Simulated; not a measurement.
# CH5BClNSi: an energy map over bond length Cl1–Si2 and bond length Si2–H6, part 2 of 2

A grid of calculations on CH5BClNSi, SMILES Cl[SiH2]B1CN1, to see where the energy is lowest and how it rises around there.

RKS r2SCAN-D4/def2-SVP. The steps go on from the part before.

## 4. The run at (2.776 Å, 1.732 Å)

Input file input.yaml:

```yaml
crystal:
  periodic: [false, false, false]
  atoms:
    - { symbol: Cl, position_ang: [-2.396076, 1.606226, -1.084152] }
    - { symbol: Si, position_ang: [0.074261, 1.751676, 0.173805] }
    - { symbol: B, position_ang: [0.796471, -0.093076, 0.336422] }
    - { symbol: C, position_ang: [0.696891, -1.632501, 0.686754] }
    - { symbol: "N", position_ang: [1.859845, -0.911858, 0.170295] }
    - { symbol: H, position_ang: [-0.16178, 2.465222, 1.734241] }
    - { symbol: H, position_ang: [0.933515, 2.665368, -0.635029] }
    - { symbol: H, position_ang: [0.202161, -2.337, 0.001112] }
    - { symbol: H, position_ang: [0.750383, -1.986445, 1.727582] }
    - { symbol: H, position_ang: [2.808776, -1.155791, -0.085093] }
basis:
  gaussian: { orbitals: def2-SVP }
hamiltonian:
  xc: r2scan
  dispersion: d4
output:
  forces: true
```

Launch:

```bash
$ dft run input.yaml --threads 1 --pin off --max-ram 2560MiB --backend cpu --events-out ev --progress --plain --runs-dir out
```

The program printed:

```text
Warning: RAYON_NUM_THREADS=1 ignored (pool sized by the plan → 1); use --threads N
Engine: dft, aarch64-unknown-linux-gnu
Functional definition: r2SCAN
  parameter k0 = 0.174
  parameter k1 = 0.065
  parameter a1 = 4.9479
  exchange = r2scan_x(k0 = k0, k1 = k1, a1 = a1)
  correlation = r2scan_c
1165 factors; their error is unknown
mean field evaluation 1: about -23664.0145 eV, gradient 5.4e1 eV
mean field evaluation 2: about -23618.6949 eV, gradient 1.3e2 eV
mean field evaluation 4: about -23670.6541 eV, gradient 1.4e1 eV
mean field evaluation 8: about -23671.2163 eV, gradient 1.0e-1 eV
mean field evaluation 16: about -23671.1371 eV, gradient 1.2e-3 eV
mean field -23671.13711497 eV, -869.8982441022 hartree, gradient 8.6e-6 eV, S^2 0.000000; 0 other end points of the search recorded, 0 dependent functions left out
the calculation of the forces begins
reference -23671.13712546 eV, -869.8982444877 hartree; 27, 27 occupied and 76, 76 virtual orbitals, 1165 factors
Total energy: -23671.19195580 eV, -869.9002594655 hartree
Atom 0 at    -2.396076     1.606226    -1.084152 Å, force     2.670989     0.143816     1.348916 eV/Å
Atom 1 at     0.074261     1.751676     0.173805 Å, force    -2.112501     0.797017     1.271048 eV/Å
Atom 2 at     0.796471    -0.093076     0.336422 Å, force    -0.410978    -0.223047    -0.095446 eV/Å
Atom 3 at     0.696891    -1.632501     0.686754 Å, force    -0.053794     0.063890     0.057464 eV/Å
Atom 4 at     1.859845    -0.911858     0.170295 Å, force     0.012478     0.117344    -0.013877 eV/Å
Atom 5 at    -0.161780     2.465222     1.734241 Å, force     0.142476    -1.058033    -2.407590 eV/Å
Atom 6 at     0.933515     2.665368    -0.635029 Å, force    -0.311338     0.066422    -0.122888 eV/Å
Atom 7 at     0.202161    -2.337000     0.001112 Å, force     0.010431     0.046521    -0.013992 eV/Å
Atom 8 at     0.750383    -1.986445     1.727582 Å, force     0.015964     0.021284    -0.013230 eV/Å
Atom 9 at     2.808776    -1.155791    -0.085093 Å, force     0.036273     0.024786    -0.010406 eV/Å
Dipole moment:     1.102037    -0.331075     0.299246 e Å
```

Run time: 7.1 s. Hardware: 1 thread of Arm Neoverse V1, shared host; peak memory 0.15 GiB.

Energy on the map's scale: 48 kcal/mol.

## 5. The run at (2.067 Å, 1.478 Å)

Input file input.yaml:

```yaml
crystal:
  periodic: [false, false, false]
  atoms:
    - { symbol: Cl, position_ang: [-2.396076, 1.606226, -1.084152] }
    - { symbol: Si, position_ang: [-0.556671, 1.714527, -0.147482] }
    - { symbol: B, position_ang: [0.165538, -0.130224, 0.015136] }
    - { symbol: C, position_ang: [0.065959, -1.669649, 0.365467] }
    - { symbol: "N", position_ang: [1.228913, -0.949007, -0.150992] }
    - { symbol: H, position_ang: [-0.758097, 2.323431, 1.184114] }
    - { symbol: H, position_ang: [0.302583, 2.628219, -0.956316] }
    - { symbol: H, position_ang: [-0.428771, -2.374148, -0.320175] }
    - { symbol: H, position_ang: [0.11945, -2.023593, 1.406295] }
    - { symbol: H, position_ang: [2.177843, -1.192939, -0.406379] }
basis:
  gaussian: { orbitals: def2-SVP }
hamiltonian:
  xc: r2scan
  dispersion: d4
output:
  forces: true
```

Launch:

```bash
$ dft run input.yaml --threads 1 --pin off --max-ram 2560MiB --backend cpu --events-out ev --progress --plain --runs-dir out
```

The program printed:

```text
Warning: RAYON_NUM_THREADS=1 ignored (pool sized by the plan → 1); use --threads N
[... 7 set-up lines as earlier in the session ...]
1165 factors; their error is unknown
mean field evaluation 1: about -23666.6688 eV, gradient 5.3e1 eV
mean field evaluation 2: about -23645.3586 eV, gradient 1.0e2 eV
mean field evaluation 4: about -23673.1321 eV, gradient 7.7e0 eV
mean field evaluation 8: about -23673.2759 eV, gradient 1.8e-1 eV
mean field evaluation 16: about -23673.1972 eV, gradient 2.2e-4 eV
mean field -23673.19718158 eV, -869.9739501538 hartree, gradient 4.1e-6 eV, S^2 0.000000; 0 other end points of the search recorded, 0 dependent functions left out
the calculation of the forces begins
reference -23673.19719185 eV, -869.9739505310 hartree; 27, 27 occupied and 76, 76 virtual orbitals, 1165 factors
Total energy: -23673.25150177 eV, -869.9759463838 hartree
Atom 0 at    -2.396076     1.606226    -1.084152 Å, force    -0.338881    -0.020014    -0.173714 eV/Å
Atom 1 at    -0.556671     1.714527    -0.147482 Å, force     0.325983    -0.089740    -0.090682 eV/Å
Atom 2 at     0.165538    -0.130224     0.015136 Å, force     0.018648     0.009192     0.002178 eV/Å
Atom 3 at     0.065959    -1.669649     0.365467 Å, force     0.002294    -0.003333    -0.001855 eV/Å
Atom 4 at     1.228913    -0.949007    -0.150992 Å, force     0.001315    -0.007840     0.001010 eV/Å
Atom 5 at    -0.758097     2.323431     1.184114 Å, force    -0.025294     0.115663     0.258277 eV/Å
Atom 6 at     0.302583     2.628219    -0.956316 Å, force     0.018351    -0.000781     0.002700 eV/Å
Atom 7 at    -0.428771    -2.374148    -0.320175 Å, force    -0.001343    -0.000780     0.000767 eV/Å
Atom 8 at     0.119450    -2.023593     1.406295 Å, force     0.000511    -0.001820     0.000591 eV/Å
Atom 9 at     2.177843    -1.192939    -0.406379 Å, force    -0.001584    -0.000546     0.000728 eV/Å
Dipole moment:     0.560136    -0.245832     0.086258 e Å
```

Run time: 7 s. Hardware: 1 thread of Arm Neoverse V1, shared host; peak memory 0.15 GiB.

Energy on the map's scale: 0.14 kcal/mol.

## 6. The run at (2.776 Å, 1.859 Å)

Input file input.yaml:

```yaml
crystal:
  periodic: [false, false, false]
  atoms:
    - { symbol: Cl, position_ang: [-2.396076, 1.606226, -1.084152] }
    - { symbol: Si, position_ang: [0.074261, 1.751676, 0.173805] }
    - { symbol: B, position_ang: [0.796471, -0.093076, 0.336422] }
    - { symbol: C, position_ang: [0.696891, -1.632501, 0.686754] }
    - { symbol: "N", position_ang: [1.859845, -0.911858, 0.170295] }
    - { symbol: H, position_ang: [-0.179088, 2.517543, 1.848661] }
    - { symbol: H, position_ang: [0.933515, 2.665368, -0.635029] }
    - { symbol: H, position_ang: [0.202161, -2.337, 0.001112] }
    - { symbol: H, position_ang: [0.750383, -1.986445, 1.727582] }
    - { symbol: H, position_ang: [2.808776, -1.155791, -0.085093] }
basis:
  gaussian: { orbitals: def2-SVP }
hamiltonian:
  xc: r2scan
  dispersion: d4
output:
  forces: true
```

Launch:

```bash
$ dft run input.yaml --threads 1 --pin off --max-ram 2560MiB --backend cpu --events-out ev --progress --plain --runs-dir out
```

The program printed:

```text
Warning: RAYON_NUM_THREADS=1 ignored (pool sized by the plan → 1); use --threads N
[... 7 set-up lines as earlier in the session ...]
1165 factors; their error is unknown
mean field evaluation 1: about -23663.5845 eV, gradient 5.4e1 eV
mean field evaluation 2: about -23615.8293 eV, gradient 1.3e2 eV
mean field evaluation 4: about -23670.2433 eV, gradient 1.5e1 eV
mean field evaluation 8: about -23670.8480 eV, gradient 1.1e-1 eV
mean field evaluation 16: about -23670.7677 eV, gradient 1.1e-3 eV
mean field -23670.76773616 eV, -869.8846696814 hartree, gradient 1.0e-5 eV, S^2 0.000000; 0 other end points of the search recorded, 0 dependent functions left out
the calculation of the forces begins
reference -23670.76774673 eV, -869.8846700696 hartree; 27, 27 occupied and 76, 76 virtual orbitals, 1165 factors
Total energy: -23670.82468950 eV, -869.8867626777 hartree
Atom 0 at    -2.396076     1.606226    -1.084152 Å, force     2.677465     0.143372     1.348779 eV/Å
Atom 1 at     0.074261     1.751676     0.173805 Å, force    -2.224083     0.965276     1.638430 eV/Å
Atom 2 at     0.796471    -0.093076     0.336422 Å, force    -0.418056    -0.232867    -0.054983 eV/Å
Atom 3 at     0.696891    -1.632501     0.686754 Å, force    -0.064998     0.069686     0.052472 eV/Å
Atom 4 at     1.859845    -0.911858     0.170295 Å, force     0.017877     0.127359    -0.018516 eV/Å
Atom 5 at    -0.179088     2.517543     1.848661 Å, force     0.254765    -1.260485    -2.831042 eV/Å
Atom 6 at     0.933515     2.665368    -0.635029 Å, force    -0.311159     0.089916    -0.097904 eV/Å
Atom 7 at     0.202161    -2.337000     0.001112 Å, force     0.011305     0.047627    -0.014157 eV/Å
Atom 8 at     0.750383    -1.986445     1.727582 Å, force     0.017879     0.024150    -0.013806 eV/Å
Atom 9 at     2.808776    -1.155791    -0.085093 Å, force     0.039006     0.025967    -0.009273 eV/Å
Dipole moment:     1.105250    -0.349213     0.270482 e Å
```

It took 7.4 s on 1 thread of Arm Neoverse V1, shared host; peak memory 0.15 GiB.

On the map this point reads 56 kcal/mol.

## 7. Energy over the grid

81 points were computed. Energies in kcal/mol, from the relaxed molecule at the same level:

```tsv
bond length Si2–H6 (Å) ↓, bond length Cl1–Si2 (Å) →	1.712	1.889	2.067	2.244	2.422	2.599	2.776	2.954	3.131
2.240	93	53	44	49	59	72	85	97	107
2.113	85	45	35	39	50	63	75	87	98
1.986	76	35	25	30	40	53	66	77	88
1.859	67	27	16	21	31	44	56	68	79
1.732	60	19	8	12	23	35	48	59	70
1.605	54	13	2	6	16	29	41	53	64
1.478	53	11	0	4	14	26	39	51	61
1.351	58	16	5	9	19	31	44	56	66
1.224	76	34	23	26	36	49	61	73	84
```

On the same grid, dipole moment (D):

| bond length Si2–H6 (Å) ↓, bond length Cl1–Si2 (Å) → | 1.712 | 1.889 | 2.067 | 2.244 | 2.422 | 2.599 | 2.776 | 2.954 | 3.131 |
| --- | --- | --- | --- | --- | --- | --- | --- | --- | --- |
| 2.240 | 2.81 | 2.95 | 3.36 | 3.93 | 4.56 | 5.17 | 5.75 | 6.28 | 6.75 |
| 2.113 | 2.57 | 2.78 | 3.26 | 3.87 | 4.52 | 5.15 | 5.74 | 6.27 | 6.74 |
| 1.986 | 2.34 | 2.63 | 3.17 | 3.82 | 4.49 | 5.13 | 5.73 | 6.26 | 6.74 |
| 1.859 | 2.13 | 2.50 | 3.10 | 3.78 | 4.47 | 5.12 | 5.72 | 6.26 | 6.74 |
| 1.732 | 1.93 | 2.39 | 3.04 | 3.75 | 4.45 | 5.11 | 5.71 | 6.25 | 6.74 |
| 1.605 | 1.77 | 2.30 | 3.00 | 3.73 | 4.44 | 5.10 | 5.71 | 6.25 | 6.74 |
| 1.478 | 1.63 | 2.24 | 2.97 | 3.71 | 4.43 | 5.10 | 5.70 | 6.25 | 6.73 |
| 1.351 | 1.54 | 2.20 | 2.95 | 3.70 | 4.42 | 5.09 | 5.70 | 6.24 | 6.73 |
| 1.224 | 1.48 | 2.17 | 2.94 | 3.69 | 4.41 | 5.08 | 5.69 | 6.24 | 6.72 |

On the same grid, largest force on an atom (eV/Å):

```
bond length Si2–H6 (Å) ↓, bond length Cl1–Si2 (Å) →  1.712  1.889  2.067  2.244  2.422  2.599  2.776  2.954  3.131
                                              2.240   15.6    6.0    3.0    3.1    3.1    3.1    3.1    3.2    3.2
                                              2.113   15.7    6.2    3.2    3.2    3.2    3.3    3.3    3.3    3.3
                                              1.986   15.8    6.2    3.2    3.2    3.3    3.3    3.3    3.3    3.3
                                              1.859   15.8    6.2    3.0    3.0    3.1    3.1    3.1    3.1    3.1
                                              1.732   15.9    6.0    2.5    2.5    2.9    3.1    3.0    2.8    2.6
                                              1.605   16.0    5.5    1.6    2.0    2.9    3.1    3.0    2.8    2.5
                                              1.478   16.1    5.5    0.4    1.9    2.9    3.1    3.0    2.8    2.5
                                              1.351   16.2    5.6    3.5    4.1    4.6    4.6    4.4    4.2    4.0
                                              1.224   16.3    8.9    8.9    9.3    9.6    9.6    9.5    9.4    9.3
```

## 8. Results

What follows sums up all 2 parts.

```
                       quantity                                                                               value
                   lowest point                                                   (2.067 Å, 1.478 Å), 0.14 kcal/mol
         highest computed point                                   (3.131 Å, 2.240 Å), 107 kcal/mol above the lowest
              dipole moment (D)  1.48 at (1.712 Å, 1.224 Å) to 6.75 at (3.131 Å, 2.240 Å); 2.97 at the lowest point
largest force on an atom (eV/Å)    0.4 at (2.067 Å, 1.478 Å) to 16.3 at (1.712 Å, 1.224 Å); 0.4 at the lowest point
        time for the whole task                                                     12 min on 1 thread, shared host
```

What this shows: The lowest computed point is at (2.067 Å, 1.478 Å), 0.14 kcal/mol from the relaxed molecule at the same level. The highest computed point, (3.131 Å, 2.240 Å), lies 107 kcal/mol above the lowest. Round the minimum the two coordinates are nearly uncoupled.
